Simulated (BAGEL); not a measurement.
**TiNH2Cl3 (SMILES [NH2][Ti]([Cl])([Cl])[Cl]) at RI-MP2/def2-SVP (density fitting with qzvpp-jkfit)**

Aim: the energy change on altering one bond length of TiNH2Cl3 at RI-MP2/def2-SVP (density fitting with qzvpp-jkfit), from 2 runs. 

The calculation is run with BAGEL 1.2.2.

### Step 1. The molecule

The species is TiNH2Cl3 (7 atoms), meant as a singlet with charge 0. As SMILES, `[NH2][Ti]([Cl])([Cl])[Cl]`. Geometry: relaxed at PBE0-D4/def2-TZVP.

Bond lengths: N1–Ti2 1.838 Å, Ti2–Cl3 2.181 Å, Ti2–Cl4 2.192 Å, Ti2–Cl5 2.181 Å, N1–H6 1.012 Å, N1–H7 1.012 Å. Angles: N1–Ti2–Cl3 107.1°, N1–Ti2–Cl4 109.3°, N1–Ti2–Cl5 107.2°, Cl3–Ti2–Cl4 109.6°, Cl3–Ti2–Cl5 114.1°, Cl4–Ti2–Cl5 109.4°, Ti2–N1–H6 124.2°, Ti2–N1–H7 124.2°, H6–N1–H7 111.5°.

### Step 2. The energy at RI-MP2/def2-SVP (density fitting with qzvpp-jkfit)

Input file input.json:

```json
{ "bagel" : [

{
  "title" : "molecule",
  "basis" : "svp",
  "df_basis" : "qzvpp-jkfit",
  "angstrom" : "true",
  "geometry" : [
    { "atom" : "N", "xyz" : [      -0.676400,       0.479600,       0.813100 ] },
    { "atom" : "Ti", "xyz" : [       0.416000,      -0.273300,      -0.459100 ] },
    { "atom" : "Cl", "xyz" : [       1.922500,      -1.442100,       0.599700 ] },
    { "atom" : "Cl", "xyz" : [      -0.771400,      -1.594700,      -1.742800 ] },
    { "atom" : "Cl", "xyz" : [       1.232300,       1.358700,      -1.654500 ] },
    { "atom" : "H", "xyz" : [      -1.200200,       1.334700,       0.679200 ] },
    { "atom" : "H", "xyz" : [      -0.861700,       0.068900,       1.718900 ] }
  ]
},

{
  "title" : "hf"
},

{
  "title" : "mp2",
  "ncore" : 21
}

]}
```

Started as:

```sh
BAGEL_NUM_THREADS=1 BAGEL input.json > input.out
```

Log:

```text
* using 1 threads per process

  ===============================================================
  ===============================================================

  *** Geometry ***

  { "atom" : "N", "xyz" : [     -1.278211,      0.906313,      1.536536 ] },
  { "atom" : "Ti", "xyz" : [      0.786126,     -0.516462,     -0.867573 ] },
  { "atom" : "Cl", "xyz" : [      3.632998,     -2.725174,      1.133269 ] },
  { "atom" : "Cl", "xyz" : [     -1.457735,     -3.013546,     -3.293415 ] },
  { "atom" : "Cl", "xyz" : [      2.328710,      2.567571,     -3.126552 ] },
  { "atom" : "H", "xyz" : [     -2.268049,      2.522217,      1.283502 ] },
  { "atom" : "H", "xyz" : [     -1.628377,      0.130202,      3.248250 ] },

  Number of auxiliary basis functions:      761

  Since a DF basis is specified, we compute 2- and 3-index integrals:
    o Being stored without compression. Storage requirement is 0.072 GB

  Number of basis functions:      109
  Number of electrons      :       82

    * METHOD: MOLECULE                             0.50

  *** RHF ***

  === Nuclear Repulsion ===
   532.6293890790

      * DIIS with orbital gradients will be used.

  === RHF iteration (svp) ===
      0      -2281.73548668          0.01790120           0.24
      1      -2280.84827679          0.04436344           0.21
      2      -2282.12965145          0.00354457           0.21
      3      -2282.13921529          0.00103245           0.20
      4      -2282.14054919          0.00038796           0.20
      5      -2282.14077194          0.00010008           0.21
      6      -2282.14080904          0.00004219           0.21
      7      -2282.14081733          0.00002318           0.21
      8      -2282.14081955          0.00000686           0.21
      9      -2282.14081975          0.00000271           0.20
     10      -2282.14081978          0.00000139           0.20
     11      -2282.14081979          0.00000066           0.21
     12      -2282.14081979          0.00000030           0.22
     13      -2282.14081979          0.00000013           0.21
     14      -2282.14081979          0.00000007           0.21
     15      -2282.14081979          0.00000004           0.21
     16      -2282.14081979          0.00000002           0.21
     17      -2282.14081979          0.00000001           0.21
    * SCF iteration converged.

    * Permanent dipole moment:
           (    0.703024,    -0.558569,    -0.917271) a.u.

    * METHOD: HF                                   4.13

  *** RHF ***

  === Nuclear Repulsion ===
   532.6293890790

      * DIIS with orbital gradients will be used.

  === RHF iteration (svp) ===
      0      -2282.14081979          0.00000000           0.21
    * SCF iteration converged.

    * Permanent dipole moment:
           (    0.703023,    -0.558570,    -0.917271) a.u.

  === DF-MP2 calculation ===

    * freezing 21 orbitals
    * 3-index integral transformation done
    * assembly done

      MP2 correlation energy:   -0.8933265800      0.10

      MP2 total energy:       -2283.0341463695

    * METHOD: MP2                                  0.53

  ===============================================================
```

Run time: 5.7 s. Hardware: 1 thread of Intel Xeon 6975P-C (Granite Rapids), shared host; peak memory 0.28 GiB.

### Step 3. The distorted shape at the same level

Input file job.json:

```json
{ "bagel": [

{
  "title": "molecule",
  "basis": "svp",
  "df_basis": "qzvpp-jkfit",
  "angstrom": "true",
  "geometry": [
    { "atom": "N", "xyz": [   -0.798855,    0.234781,    0.992424 ] },
    { "atom": "Ti", "xyz": [    0.293545,   -0.518119,   -0.279776 ] },
    { "atom": "Cl", "xyz": [    1.800045,   -1.686919,    0.779024 ] },
    { "atom": "Cl", "xyz": [   -0.893855,   -1.839519,   -1.563476 ] },
    { "atom": "Cl", "xyz": [    1.232300,    1.358700,   -1.654500 ] },
    { "atom": "H", "xyz": [   -1.322655,    1.089881,    0.858524 ] },
    { "atom": "H", "xyz": [   -0.984155,   -0.175919,    1.898224 ] }
  ]
},
{ "title": "hf" },
{ "title": "mp2", "ncore": 21 }

]}
```

Started as:

```sh
BAGEL_NUM_THREADS=1 BAGEL job.json > job.out
```

Log:

```text
* using 1 threads per process

  ===============================================================
  ===============================================================

  *** Geometry ***

  { "atom" : "N", "xyz" : [     -1.509617,      0.443672,      1.875410 ] },
  { "atom" : "Ti", "xyz" : [      0.554720,     -0.979103,     -0.528700 ] },
  { "atom" : "Cl", "xyz" : [      3.401592,     -3.187815,      1.472142 ] },
  { "atom" : "Cl", "xyz" : [     -1.689141,     -3.476187,     -2.954541 ] },
  { "atom" : "Cl", "xyz" : [      2.328710,      2.567571,     -3.126552 ] },
  { "atom" : "H", "xyz" : [     -2.499456,      2.059577,      1.622375 ] },
  { "atom" : "H", "xyz" : [     -1.859783,     -0.332439,      3.587123 ] },

  Number of auxiliary basis functions:      761

  Since a DF basis is specified, we compute 2- and 3-index integrals:
    o Being stored without compression. Storage requirement is 0.072 GB

  Number of basis functions:      109
  Number of electrons      :       82

    * METHOD: MOLECULE                             0.50

  *** RHF ***

  === Nuclear Repulsion ===
   512.9669313970

      * DIIS with orbital gradients will be used.

  === RHF iteration (svp) ===
      0      -2281.67913488          0.01807187           0.25
      1      -2280.09118150          0.05654689           0.21
      2      -2282.09942220          0.00518541           0.21
      3      -2282.11950558          0.00131267           0.21
      4      -2282.12171420          0.00045103           0.21
      5      -2282.12201684          0.00012468           0.24
      6      -2282.12207079          0.00004923           0.22
      7      -2282.12208197          0.00002670           0.21
      8      -2282.12208541          0.00001026           0.21
      9      -2282.12208573          0.00000502           0.21
     10      -2282.12208582          0.00000250           0.21
     11      -2282.12208584          0.00000099           0.21
     12      -2282.12208585          0.00000048           0.23
     13      -2282.12208585          0.00000020           0.21
     14      -2282.12208585          0.00000011           0.21
     15      -2282.12208585          0.00000006           0.21
     16      -2282.12208585          0.00000003           0.21
     17      -2282.12208585          0.00000002           0.21
     18      -2282.12208585          0.00000001           0.21
    * SCF iteration converged.

    * Permanent dipole moment:
           (    1.023867,     0.049529,    -1.372735) a.u.

    * METHOD: HF                                   4.50

  *** RHF ***

  === Nuclear Repulsion ===
   512.9669313970

      * DIIS with orbital gradients will be used.

  === RHF iteration (svp) ===
      0      -2282.12208585          0.00000000           0.21
    * SCF iteration converged.

    * Permanent dipole moment:
           (    1.023866,     0.049529,    -1.372735) a.u.

  === DF-MP2 calculation ===

    * freezing 21 orbitals
    * 3-index integral transformation done
    * assembly done

      MP2 correlation energy:   -0.8918071173      0.10

      MP2 total energy:       -2283.0138929677

    * METHOD: MP2                                  0.53

  ===============================================================
```

Run time: 6 s. Hardware: 1 thread of Intel Xeon 6975P-C (Granite Rapids), shared host; peak memory 0.28 GiB.

### Step 4. Results

At RI-MP2/def2-SVP (density fitting with qzvpp-jkfit), 21 core orbitals frozen:

| quantity | value |
| --- | --- |
| first shape: total energy | -2283.03415 Eh |
| first shape: correlation energy (21 core orbitals frozen) | -893.3 mEh |
| distorted shape: total energy | -2283.01389 Eh |
| distorted shape: correlation energy (21 core orbitals frozen) | -891.8 mEh |
| energy change with the Ti2–Cl5 bond stretched from 2.181 to 2.509 Å | 0.551 eV |

In words: With the Ti2–Cl5 bond stretched from 2.181 to 2.509 Å the energy rises by 0.55 eV (12.7 kcal/mol). The first shape isn't relaxed at this level, so the change isn't measured from a minimum.
